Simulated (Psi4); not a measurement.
**CBrCl2F (SMILES FC(Cl)(Cl)Br): HF/STO-3G**

Aim: the vertical singlet–triplet gap of CBrCl2F at HF/STO-3G, from 2 runs. 

The calculation is run with Psi4 1.11.

3 further runs of the same task are left out: 1 that didn't finish, 2 set aside as unsound or not needed.

### Step 1. The molecule

CBrCl2F has 5 atoms, charge 0, and is taken as a singlet. As SMILES, `FC(Cl)(Cl)Br`. Geometry: relaxed at PBE0-D4/def2-TZVP.

Bond lengths: F1–C2 1.332 Å, C2–Cl3 1.756 Å, C2–Cl4 1.756 Å, C2–Br5 1.940 Å. Angles: F1–C2–Cl3 108.7°, F1–C2–Cl4 108.7°, F1–C2–Br5 108.1°, Cl3–C2–Cl4 110.6°, Cl3–C2–Br5 110.4°, Cl4–C2–Br5 110.4°.

### Step 2. A single-point energy at HF/STO-3G

Input file run.py:

```python
import psi4

psi4.set_memory(1600000000)
psi4.set_num_threads(1)
psi4.core.set_output_file('output.dat', False)

geom = psi4.geometry("""
0 1
F
C 1 1.331882
Cl 2 1.75612 1 108.66994
Cl 2 1.756097 1 108.67092 3 120.4405
Br 2 1.940297 1 108.06923 4 119.78455
units angstrom
symmetry c1
""")

psi4.set_options({
    'basis': 'STO-3G',
    'reference': 'rhf',
    'puream': True,
    'e_convergence': 1e-09,
    'd_convergence': 1e-08,
    'scf_type': 'pk',
})

e, wfn = psi4.energy("hf", return_wfn=True)
psi4.oeprop(wfn, "WIBERG_LOWDIN_INDICES", "DIPOLE", "MULLIKEN_CHARGES", title="HF")
print('E =', round(e, 9))
```

Launch:

```bash
$ python run.py
```

output.dat:

```text
[...]
  Running in c1 symmetry.
[...]
  Nuclear repulsion =  527.145359718265581
[...]
  Multiplicity = 1
[...]
  Nalpha       = 42
  Nbeta        = 42
[...]
    Number of basis functions: 46
[...]
   @RHF iter   1: -3588.85409681574720   -2.08351e+00   1.54012e-02 ADIIS/DIIS
[...]
   @RHF iter  10: -3589.24378254227531   -4.09273e-12   5.34318e-09 DIIS
[...]
    Orbital Energies [Eh]
    ---------------------
    Doubly Occupied:
       1A   -484.537963     2A   -103.760934     3A   -103.760917
       4A    -63.263351     5A    -57.813709     6A    -57.811053
       7A    -57.811050     8A    -26.063780     9A    -11.307984
      10A    -10.441399    11A    -10.441163    12A     -9.207415
      13A     -7.885791    14A     -7.885690    15A     -7.879562
      16A     -7.879372    17A     -7.879350    18A     -7.879187
      19A     -6.959832    20A     -6.945401    21A     -6.945400
      22A     -2.317212    23A     -2.311945    24A     -2.311938
      25A     -2.297459    26A     -2.297458    27A     -1.619186
      28A     -1.166765    29A     -1.060590    30A     -0.951355
      31A     -0.782606    32A     -0.661410    33A     -0.654397
      34A     -0.635679    35A     -0.505411    36A     -0.503360
[...]
  @RHF Final Energy: -3589.24378254227531
   => Energetics <=
    Nuclear Repulsion Energy =            527.1453597182655813
    One-Electron Energy =               -6058.9920321074496314
    Two-Electron Energy =                1942.6028898469089654
    Total Energy =                      -3589.2437825422753122
[...]
 Multipole Moments:
 ------------------------------------------------------------------------------------
     Multipole            Electronic (a.u.)      Nuclear  (a.u.)        Total (a.u.)
 ------------------------------------------------------------------------------------
 L = 1.  Multiply by 2.5417464519 to convert [e a0] to [Debye]
 Dipole X            :         -7.7064985            7.4333094           -0.2731891
 Dipole Y            :          4.4094420           -4.2530227            0.1564193
 Dipole Z            :          0.8104172           -1.0135572           -0.2031400
 Magnitude           :                                                    0.3746534
[...]
  Mulliken Charges: (a.u.)
   Center  Symbol    Alpha    Beta     Spin     Total
       1     F     4.54458  4.54458  0.00000 -0.08916
       2     C     2.90865  2.90865  0.00000  0.18270
       3    CL     8.54123  8.54123  0.00000 -0.08247
       4    CL     8.54122  8.54122  0.00000 -0.08245
       5    BR    17.46431 17.46431  0.00000  0.07137
   Total alpha = 42.00000, Total beta = 42.00000, Total charge =  0.00000
  Wiberg Bond Indices using Orthogonal Lowdin Orbitals:
[...]
```

The script printed:

```text
E = -3589.243782542
```

It took 3.9 s on 1 thread of AMD EPYC 7R43 (Zen 3), shared host; peak memory 0.2 GiB.

### Step 3. The triplet: energy and gradient at UHF/STO-3G

Input file input.inp:

```
memory 1600 MB

molecule {
  0 3
  F
  C 1 r2
  Cl 2 r3 1 a3
  Cl 2 r4 1 a4 3 d4
  Br 2 r5 1 a5 4 d5

  r2 = 1.331882
  r3 = 1.75612
  a3 = 108.66994
  r4 = 1.756097
  a4 = 108.67092
  d4 = 120.4405
  r5 = 1.940297
  a5 = 108.06923
  d5 = 119.78455
  symmetry c1
}

set basis STO-3G
set reference uhf
set puream true
set e_convergence 1e-09
set d_convergence 1e-08
set scf_type pk
set maxiter 200

e_tot, wfn = gradient('hf', return_wfn=True)
oeprop(wfn, 'DIPOLE', 'WIBERG_LOWDIN_INDICES', 'LOWDIN_CHARGES', title='HF')
print_variables()
```

Launch:

```bash
$ psi4 input.inp input.out -n 1
```

input.out (excerpt; [...] marks lines left out):

```text
[...]
  Running in c1 symmetry.
[...]
  Nuclear repulsion =  527.145359718265581
[...]
  Multiplicity = 3
[...]
  Nalpha       = 43
  Nbeta        = 41
[...]
    Number of basis functions: 46
[...]
   @UHF iter   1: -3588.73898018749833   -1.96839e+00   9.36811e-03 DIIS/ADIIS
[...]
   @UHF iter  18: -3589.03313846156743   -9.09495e-13   8.49656e-09 DIIS
[...]
   @S^2 Observed:                2.003344259E+00
[...]
  @UHF Final Energy: -3589.03313846156743
   => Energetics <=
    Nuclear Repulsion Energy =            527.1453597182655813
    One-Electron Energy =               -6058.9948913724983868
    Two-Electron Energy =                1942.8163931926656005
    Total Energy =                      -3589.0331384615674324
  UHF NO Occupations:
  HONO-2 :   41  A 1.9990739
  HONO-1 :   42  A 1.0000000
[...]
  -Total Gradient:
     Atom            X                  Y                   Z
    ------   -----------------  -----------------  -----------------
       1        0.001749885675    -0.001002826394     0.038986808807
       2       -0.155974490243     0.089243537760     0.072880939723
       3       -0.000314189031     0.065078250553    -0.018628756756
       4       -0.056281193737    -0.032706131528    -0.018632260808
       5        0.210819987337    -0.120612830590    -0.074606731019
[...]
 Multipole Moments:
 ------------------------------------------------------------------------------------
     Multipole            Electronic (a.u.)      Nuclear  (a.u.)        Total (a.u.)
 ------------------------------------------------------------------------------------
 L = 1.  Multiply by 2.5417464519 to convert [e a0] to [Debye]
 Dipole X            :         -8.7406248            7.4333094           -1.3073153
 Dipole Y            :          5.0010459           -4.2530227            0.7480232
 Dipole Z            :          0.9477430           -1.0135572           -0.0658142
 Magnitude           :                                                    1.5076285
[...]
```

Run time: 5.7 s. Hardware: 1 thread of AMD EPYC 7R43 (Zen 3), shared host; peak memory 0.19 GiB.

### Step 4. Results

At HF/STO-3G:

| quantity | value |
| --- | --- |
| singlet: total energy | -3589.24378 Eh |
| singlet: dipole moment | 0.95 D |
| singlet: HOMO energy | -9.85 eV |
| singlet: LUMO energy | 6.34 eV |
| singlet: HOMO–LUMO gap | 16.19 eV |
| triplet: total energy | -3589.03314 Eh |
| triplet: dipole moment | 3.83 D |
| triplet: HOMO energy (highest over α and β) | -4.40 eV |
| triplet: LUMO energy (lowest over α and β) | 0.39 eV |
| triplet: ⟨S²⟩ | 2.003 |
| triplet: largest force on an atom | 13.066 eV/Å |
| vertical energy of the triplet above the singlet | 5.732 eV |

What this shows: At this shape the triplet lies 5.73 eV (132 kcal/mol) above the singlet. In a minimal basis such a difference can be off by several eV, whatever the method.
